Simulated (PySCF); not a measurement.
# C3H11OPSi2: runs on many settings, part 2 of 3

PySCF 2.14.0. Atoms count from 0. Earlier steps stand in the parts before.

### Step 4. Spin-spin couplings: revPBE/pcSseg-0

What the job is given:

```
{"job": {"kind": "j", "xc": "revPBE", "basis": "pcSseg-0", "scf": {"conv": 1e-11}, "grid": 4}, "charge": 0, "multiplicity": 1}
Si     2.455510    -0.835089     0.085682
O      1.404915     0.028066    -0.800514
Si     0.095967     0.947785    -1.069219
P      0.210912     2.717440     0.306391
C     -1.471723    -0.018322    -0.665664
C     -1.451617    -1.518910    -0.721846
C     -1.533631    -0.831506     0.598644
H      2.855694    -0.032878     1.239098
H      1.777032    -2.062449     0.504284
H      3.550899    -1.094294    -0.843050
H      0.208254     1.214752    -2.507355
H     -0.860151     3.377493    -0.270516
H      1.131520     3.406412    -0.463650
H     -2.404253     0.446714    -0.963279
H     -0.521782    -1.997912    -0.988367
H     -2.327572    -2.029852    -1.093955
H     -2.467489    -0.863776     1.141111
H     -0.661241    -0.847355     1.235789
```

Method: revPBE/pcSseg-0 indirect spin-spin coupling, non-relativistic, gas phase.

Log:

```text
final grid: 373784 points
cycle   1  E = -1114.5872206625  dE =  6.402e-01  |g| = 9.063e-01  |ddm| = 4.337e+00
cycle   2  E = -1113.8269546903  dE =  7.603e-01  |g| = 2.096e+00  |ddm| = 4.493e+00
cycle   3  E = -1114.7300162963  dE = -9.031e-01  |g| = 2.593e-01  |ddm| = 3.858e+00
cycle   4  E = -1114.7456420234  dE = -1.563e-02  |g| = 1.224e-01  |ddm| = 6.278e-01
cycle   5  E = -1114.7496268638  dE = -3.985e-03  |g| = 2.410e-02  |ddm| = 1.978e-01
cycle   6  E = -1114.7497977984  dE = -1.709e-04  |g| = 7.094e-03  |ddm| = 5.068e-02
cycle   7  E = -1114.7498101264  dE = -1.233e-05  |g| = 2.370e-03  |ddm| = 1.456e-02
cycle   8  E = -1114.7498116523  dE = -1.526e-06  |g| = 4.098e-04  |ddm| = 3.882e-03
cycle   9  E = -1114.7498116960  dE = -4.364e-08  |g| = 1.460e-04  |ddm| = 8.855e-04
cycle  10  E = -1114.7498117014  dE = -5.482e-09  |g| = 4.373e-05  |ddm| = 2.876e-04
cycle  11  E = -1114.7498117020  dE = -5.234e-10  |g| = 1.751e-05  |ddm| = 9.806e-05
cycle  12  E = -1114.7498117020  dE = -8.095e-11  |g| = 4.000e-06  |ddm| = 3.412e-05
cycle  13  E = -1114.7498117020  dE =  0.000e+00  |g| = 2.401e-06  |ddm| = 8.633e-06
converged SCF energy = -1114.7498117020

Indirect spin-spin couplings (Hz)
  i      j    bonds     total        FC       PSO       DSO        SD
  0 Si   1 O    1    -24.381   -18.988    -5.628     0.074     0.160
  0 Si   2 Si   2    -11.066   -11.092    -0.272    -0.049     0.347
  0 Si   3 P    3     -4.260    -4.331     0.020     0.024     0.027
  0 Si   4 C    3      0.982     0.965    -0.006     0.022     0.001
  0 Si   5 C    4     -0.698    -0.683    -0.031    -0.000     0.017
  0 Si   6 C    4     -0.786    -0.779    -0.017    -0.005     0.015
  0 Si   7 H    1   -268.434  -269.318     0.975    -0.356     0.265
  0 Si   8 H    1   -263.811  -264.664     0.941    -0.367     0.278
  0 Si   9 H    1   -287.166  -288.057     0.955    -0.343     0.279
  0 Si  10 H    3     -4.930    -4.947    -0.159     0.261    -0.085
  0 Si  13 H    4     -0.496    -0.608    -0.122     0.241    -0.007
  0 Si  14 H    5     -0.308    -0.200    -0.003    -0.166     0.061
  0 Si  17 H    5     -0.330    -0.229     0.038    -0.211     0.073
  1 O    2 Si   1    -30.378   -23.939    -6.558     0.093     0.027
  1 O    3 P    2    -22.321   -22.174     1.046    -0.007    -1.187
  1 O    4 C    2     -3.341    -3.461     0.133    -0.013         -
  1 O    5 C    3     -0.918    -0.921     0.029    -0.026         -
  1 O    6 C    3      0.196     0.220    -0.007    -0.017         -
  1 O    7 H    2     -4.526    -4.561    -0.037     0.071         -
  1 O    8 H    2     -5.848    -5.861    -0.043     0.056         -
  1 O    9 H    2    -12.827   -12.791    -0.062     0.026         -
  1 O   10 H    2    -16.018   -16.105     0.111    -0.023         -
  1 O   11 H    3     -4.547    -4.818     0.072     0.198         -
  1 O   12 H    3      0.425     0.478    -0.017    -0.036         -
  1 O   13 H    3     -2.842    -3.091     0.046     0.204         -
  1 O   14 H    4     -0.210    -0.072     0.130    -0.268         -
  2 Si   3 P    1    131.034   129.369     9.661    -0.121    -7.875
  2 Si   4 C    1   -108.261  -109.362     2.227    -0.154    -0.971
  2 Si   5 C    2      6.058     5.871     0.145    -0.014     0.057
  2 Si   6 C    2      6.212     6.046     0.130    -0.016     0.051
  2 Si   7 H    3      0.217     0.182    -0.038     0.103    -0.030
  2 Si   8 H    3      0.479     0.427    -0.052     0.132    -0.028
  2 Si   9 H    3     -5.414    -5.451    -0.124     0.236    -0.076
  2 Si  10 H    1   -304.172  -305.044     1.162    -0.544     0.253
  2 Si  11 H    2      6.898     6.676     0.351    -0.092    -0.037
  2 Si  12 H    2     12.319    11.944     0.461    -0.083    -0.002
  2 Si  13 H    2     -4.429    -4.555     0.251     0.001    -0.126
  2 Si  14 H    3     -9.554    -9.443    -0.022    -0.122     0.034
  2 Si  15 H    3     -4.728    -4.796    -0.121     0.198    -0.010
  2 Si  16 H    3     -4.583    -4.641    -0.111     0.196    -0.026
  2 Si  17 H    3     -9.954    -9.885     0.031    -0.141     0.041
  3 P    4 C    2     37.369    37.804    -0.419     0.023    -0.038
  3 P    5 C    3      4.281     4.666    -0.214    -0.081    -0.090
  3 P    6 C    3      7.453     7.531    -0.068     0.010    -0.021
  3 P    7 H    4      1.048     0.727     0.212     0.193    -0.084
  3 P    9 H    4     -0.359    -0.087     0.080    -0.300    -0.052
  3 P   10 H    2    -10.601    -9.147    -0.963    -0.338    -0.153
  3 P   11 H    1    178.270   170.532     7.793     0.663    -0.719
  3 P   12 H    1    172.268   164.949     7.466     0.664    -0.811
  3 P   13 H    3     -1.686    -1.559     0.062    -0.045    -0.144
  3 P   14 H    4     -0.726    -0.399     0.001    -0.321    -0.007
  3 P   15 H    4      3.597     3.894     0.076    -0.380     0.007
  3 P   17 H    4      0.817     0.588     0.079     0.178    -0.028
  4 C    5 C    1     26.661    26.964    -0.552     0.250         -
  4 C    6 C    1     25.465    25.721    -0.507     0.251         -
  4 C    8 H    4      1.176     1.135     0.013     0.027         -
  4 C    9 H    4      0.473     0.666     0.043    -0.236         -
  4 C   10 H    2     13.109    13.217    -0.053    -0.055         -
  4 C   11 H    3     -0.411    -0.525    -0.030     0.144         -
  4 C   12 H    3      6.092     6.390    -0.001    -0.297         -
  4 C   13 H    1    157.413   154.610     1.599     1.204         -
  4 C   14 H    2     -3.268    -3.379     0.221    -0.110         -
  4 C   15 H    2     -4.045    -4.070     0.221    -0.196         -
  4 C   16 H    2     -4.106    -4.140     0.221    -0.187         -
  4 C   17 H    2     -2.889    -2.996     0.213    -0.106         -
  5 C    6 C    1     35.469    35.983    -0.733     0.219         -
  5 C    8 H    5      0.528     0.369    -0.071     0.230         -
  5 C   10 H    3     -0.170    -0.088     0.018    -0.100         -
  5 C   11 H    4     -0.160    -0.025     0.048    -0.183         -
  5 C   12 H    4      0.703     0.934     0.051    -0.282         -
  5 C   13 H    2     -4.948    -4.999     0.228    -0.177         -
  5 C   14 H    1    163.914   161.744     1.143     1.027         -
  5 C   15 H    1    167.134   165.004     1.196     0.934         -
  5 C   16 H    2     -4.194    -4.091     0.180    -0.283         -
  5 C   17 H    2     -4.060    -4.038     0.187    -0.209         -
  6 C    8 H    5      0.804     0.651    -0.066     0.220         -
  6 C   10 H    3      3.980     4.266     0.078    -0.364         -
  6 C   13 H    2     -4.986    -5.050     0.232    -0.168         -
  6 C   14 H    2     -4.206    -4.180     0.185    -0.212         -
  6 C   15 H    2     -4.148    -4.052     0.188    -0.284         -
  6 C   16 H    1    168.553   166.425     1.183     0.944         -
  6 C   17 H    1    162.973   160.743     1.189     1.041         -
  7 H    8 H    2      3.757     5.440     0.117    -1.800         -
  7 H    9 H    2      3.306     5.196     0.180    -2.070         -
  7 H   10 H    4     -1.092    -0.059     0.218    -1.251         -
  7 H   11 H    5     -0.901    -0.071     0.139    -0.968         -
  7 H   13 H    5     -0.680     0.013     0.310    -1.003         -
  7 H   14 H    6     -0.545     0.038     0.024    -0.606         -
  7 H   15 H    6     -0.648     0.011     0.324    -0.982         -
  7 H   16 H    6     -0.325    -0.002     0.208    -0.531         -
  7 H   17 H    6      0.609     0.036    -0.361     0.935         -
  8 H    9 H    2      3.136     4.953     0.149    -1.965         -
  8 H   10 H    4     -0.763     0.172     0.203    -1.138         -
  8 H   11 H    5     -0.895    -0.071     0.192    -1.016         -
  8 H   12 H    5     -0.803    -0.006     0.171    -0.968         -
  8 H   13 H    5     -0.467     0.042     0.399    -0.909         -
  8 H   14 H    6      1.624     0.073    -0.710     2.262         -
  8 H   17 H    6      1.532     0.096    -0.663     2.099         -
  9 H   10 H    4     -0.394    -0.027     0.053    -0.420         -
  9 H   11 H    5     -0.922    -0.049     0.186    -1.059         -
  9 H   12 H    5     -0.257    -0.019     0.045    -0.283         -
  9 H   13 H    5     -0.532     0.285     0.322    -1.139         -
  9 H   15 H    6     -0.528     0.016     0.248    -0.792         -
  9 H   16 H    6     -0.684     0.070     0.311    -1.065         -
  9 H   17 H    6     -0.683     0.116     0.048    -0.847         -
 10 H   11 H    3     -0.123    -0.131    -0.056     0.064         -
 10 H   12 H    3      2.606     2.253    -0.131     0.485         -
 10 H   13 H    3     -0.470    -0.351     0.062    -0.181         -
 10 H   14 H    4      0.160     0.275    -0.058    -0.057         -
 10 H   15 H    4     -0.513    -0.087     0.248    -0.674         -
 10 H   16 H    4     -0.402     0.546     0.484    -1.432         -
 10 H   17 H    4     -1.256    -0.062     0.310    -1.504         -
 11 H   12 H    2    -13.329   -13.098     0.227    -0.459         -
 11 H   13 H    4      0.961     0.251    -0.259     0.970         -
 11 H   14 H    5     -0.677    -0.030     0.274    -0.920         -
 11 H   15 H    5     -0.473    -0.092     0.271    -0.652         -
 11 H   16 H    5     -0.164    -0.012     0.083    -0.234         -
 11 H   17 H    5     -0.391     0.055     0.073    -0.519         -
 12 H   13 H    4     -1.059    -0.202     0.183    -1.040         -
 12 H   14 H    5     -0.720     0.009     0.204    -0.933         -
 12 H   15 H    5     -0.351     0.398     0.318    -1.068         -
 12 H   16 H    5     -0.855     0.018     0.269    -1.143         -
 12 H   17 H    5     -0.755     0.035     0.102    -0.893         -
 13 H   14 H    3      2.670     4.011     1.050    -2.391         -
 13 H   15 H    3      6.490     6.427     0.024     0.039         -
 13 H   16 H    3      6.564     6.474     0.017     0.074         -
 13 H   17 H    3      2.781     4.097     1.042    -2.358         -
 14 H   15 H    2     -8.711    -7.593     1.360    -2.478         -
 14 H   16 H    3      1.803     3.265     1.034    -2.496         -
 14 H   17 H    3      5.935     5.759    -0.023     0.199         -
 15 H   16 H    3      5.571     5.757     0.102    -0.288         -
 15 H   17 H    3      1.823     3.275     1.030    -2.483         -
 16 H   17 H    2     -8.640    -7.580     1.352    -2.413         -
```

Run time: 61 s. Hardware: 1 thread of Arm Neoverse N1, shared host; peak memory 0.53 GiB.

The basis is not made for couplings: without tight functions at the nuclei these values are rough.

Couplings of 1 Hz or more, nine at most for each number of bonds, with means over like pairs (isotopes 13C, 1H, 17O, 31P, 29Si):

| pair | bonds | J (Hz) | Fermi contact (Hz) | dihedral (°) |
| --- | --- | --- | --- | --- |
| Si2–H10 | 1 | -304.2 | -305.0 | – |
| Si0–H7 | 1 | -273.1 | -274.0 | – |
| P3–H11 | 1 | 175.3 | 167.7 | – |
| C6–H16 | 1 | 168.6 | 166.4 | – |
| C5–H15 | 1 | 167.1 | 165.0 | – |
| C5–H14 | 1 | 163.9 | 161.7 | – |
| C6–H17 | 1 | 163.0 | 160.7 | – |
| C4–H13 | 1 | 157.4 | 154.6 | – |
| Si2–P3 | 1 | 131.0 | 129.4 | – |
| P3–C4 | 2 | 37.4 | 37.8 | – |
| O1–P3 | 2 | -22.3 | -22.2 | – |
| O1–H10 | 2 | -16.0 | -16.1 | – |
| H11–H12 | 2 | -13.3 | -13.1 | – |
| C4–H10 | 2 | 13.1 | 13.2 | – |
| Si0–Si2 | 2 | -11.1 | -11.1 | – |
| P3–H10 | 2 | -10.6 | -9.1 | – |
| Si2–H11 | 2 | 9.6 | 9.3 | – |
| H14–H15 | 2 | -8.7 | -7.6 | – |
| Si2–H17 | 3 | -10.0 | -9.9 | -1 |
| Si2–H14 | 3 | -9.6 | -9.4 | 0 |
| P3–C6 | 3 | 7.5 | 7.5 | -73 |
| H13–H16 | 3 | 6.6 | 6.5 | -3 |
| H13–H15 | 3 | 6.5 | 6.4 | 3 |
| H14–H17 | 3 | 5.9 | 5.8 | 0 |
| H15–H16 | 3 | 5.6 | 5.8 | 0 |
| Si0–H10 | 3 | -4.9 | -4.9 | 178 |
| Si2–H15 | 3 | -4.7 | -4.8 | -143 |
| P3–H15 | 4 | 3.6 | 3.9 | – |
| H10–H17 | 4 | -1.3 | -0.1 | – |

The spin-dipole term was solved for some atoms only; pairs without it lack that part.

The response was solved for the nuclei of C, H, P, Si alone, so couplings that need other nuclei can be missing.

Quadrupole couplings from the field gradients of the same density:

| atom | isotope | eQq/h (MHz) | η |
| --- | --- | --- | --- |
| O1 | 17O | -8.862 | 0.02 |

Shifts (PBE0/pcSseg-1, scaled to CDCl3 for protons on carbon, raw for the others) and these couplings together give the proton spectrum at 300 MHz below.

1H NMR δ 5.93 (m, 1H), 5.05 (s, 3H), 1.06 (m, 2H), 0.80 (m, 1H), 0.77 (m, 1H), 0.72 (m, 1H), 0.49 (m, 1H), -0.26 (m, 1H).

### Step 5. NMR shieldings: PBE0/6-31++G**

Same as in step 4 but for these lines:

```diff
@@ -1,2 +1,2 @@
-{"job": {"kind": "j", "xc": "revPBE", "basis": "pcSseg-0", "scf": {"conv": 1e-11}, "grid": 4}, "charge": 0, "multiplicity": 1}
+{"job": {"kind": "nmr", "xc": "PBE0", "basis": "6-31++G**", "pop": false, "scf": {"max_cycle": 70}}, "charge": -2, "multiplicity": 1}
 Si     2.455510    -0.835089     0.085682
```

Method: GIAO PBE0/6-31++G** NMR shielding, non-relativistic, gas phase.

Log:

```text
final grid: 139704 points
cycle   1  E = -1115.4123915693  dE =  1.150e+00  |g| = 9.620e-01  |ddm| = 1.514e+01
cycle   2  E = -1108.6500565731  dE =  6.762e+00  |g| = 3.423e+00  |ddm| = 5.464e+02
cycle   3  E = -1115.6749617512  dE = -7.025e+00  |g| = 4.342e-01  |ddm| = 5.213e+02
cycle   4  E = -1115.6937210275  dE = -1.876e-02  |g| = 3.804e-01  |ddm| = 2.072e+02
cycle   5  E = -1115.7507166801  dE = -5.700e-02  |g| = 1.466e-01  |ddm| = 2.175e+02
cycle   6  E = -1115.7657103076  dE = -1.499e-02  |g| = 8.794e-02  |ddm| = 1.985e+02
cycle   7  E = -1115.7738718439  dE = -8.162e-03  |g| = 2.779e-02  |ddm| = 8.237e+01
cycle   8  E = -1115.7748236798  dE = -9.518e-04  |g| = 1.875e-02  |ddm| = 2.847e+01
cycle   9  E = -1115.7755267107  dE = -7.030e-04  |g| = 1.096e-02  |ddm| = 2.825e+01
cycle  10  E = -1115.7763015678  dE = -7.749e-04  |g| = 8.181e-03  |ddm| = 5.469e+01
cycle  11  E = -1115.7764957589  dE = -1.942e-04  |g| = 3.877e-03  |ddm| = 1.226e+01
cycle  12  E = -1115.7766535306  dE = -1.578e-04  |g| = 3.754e-03  |ddm| = 1.978e+01
cycle  13  E = -1115.7767661497  dE = -1.126e-04  |g| = 1.850e-03  |ddm| = 2.188e+01
cycle  14  E = -1115.7767890728  dE = -2.292e-05  |g| = 9.583e-04  |ddm| = 1.044e+01
cycle  15  E = -1115.7767916815  dE = -2.609e-06  |g| = 9.560e-04  |ddm| = 2.413e+00
cycle  16  E = -1115.7767920048  dE = -3.232e-07  |g| = 4.176e-04  |ddm| = 1.654e+00
cycle  17  E = -1115.7767930392  dE = -1.034e-06  |g| = 2.235e-04  |ddm| = 2.535e+00
cycle  18  E = -1115.7767931848  dE = -1.456e-07  |g| = 9.540e-05  |ddm| = 6.045e-01
cycle  19  E = -1115.7767931958  dE = -1.099e-08  |g| = 3.112e-05  |ddm| = 2.447e-01
cycle  20  E = -1115.7767931968  dE = -1.067e-09  |g| = 1.661e-05  |ddm| = 4.568e-02
cycle  21  E = -1115.7767931973  dE = -4.447e-10  |g| = 6.900e-06  |ddm| = 5.958e-02
converged SCF energy = -1115.7767931973

GIAO shielding tensors (ppm)
atom      isotropic    diamagn.    paramagn.     s11        s22        s33       span
  0 Si     445.850     886.706    -440.856    402.924    430.135    504.491    101.567
  1 O      324.630     394.619     -69.989    256.554    349.246    368.089    111.535
  2 Si     393.642     877.028    -483.386    352.971    405.903    422.052     69.081
  3 P      664.769     967.796    -303.027    607.168    673.403    713.737    106.569
  4 C      195.305     285.359     -90.054    168.322    186.298    231.294     62.972
  5 C      202.620     254.066     -51.446    174.291    214.409    219.159     44.868
  6 C      199.306     249.363     -50.058    171.085    202.804    224.029     52.944
  7 H       29.594      32.728      -3.133     25.549     28.086     35.148      9.599
  8 H       27.730      33.024      -5.294     22.192     28.670     32.329     10.137
  9 H       29.477      35.652      -6.175     24.686     28.243     35.502     10.817
 10 H       29.303      29.464      -0.162     26.207     27.805     33.896      7.689
 11 H       32.062      30.021       2.041     24.918     29.950     41.318     16.400
 12 H       32.484      32.542      -0.057     27.138     28.959     41.355     14.217
 13 H       35.748      18.667      17.081     29.643     32.170     45.432     15.789
 14 H       33.479      36.631      -3.151     25.889     32.882     41.668     15.779
 15 H       33.716      32.548       1.168     26.430     30.378     44.340     17.910
 16 H       34.214      31.873       2.341     26.835     30.846     44.962     18.128
 17 H       34.430      37.854      -3.424     28.122     32.781     42.388     14.266
```

Run time: 89 s. Hardware: 1 thread of Arm Neoverse N1, shared host; peak memory 0.95 GiB.

The run ended normally, but its values are not to be used for the molecule: the charge was changed to -2, at the geometry of the original. Its HOMO lies at 3.61 eV, against -7.28 eV in step 3 (PBE0/pcSseg-1), a different level, so the two don't compare directly.

(Continued in part 3 of 3.)
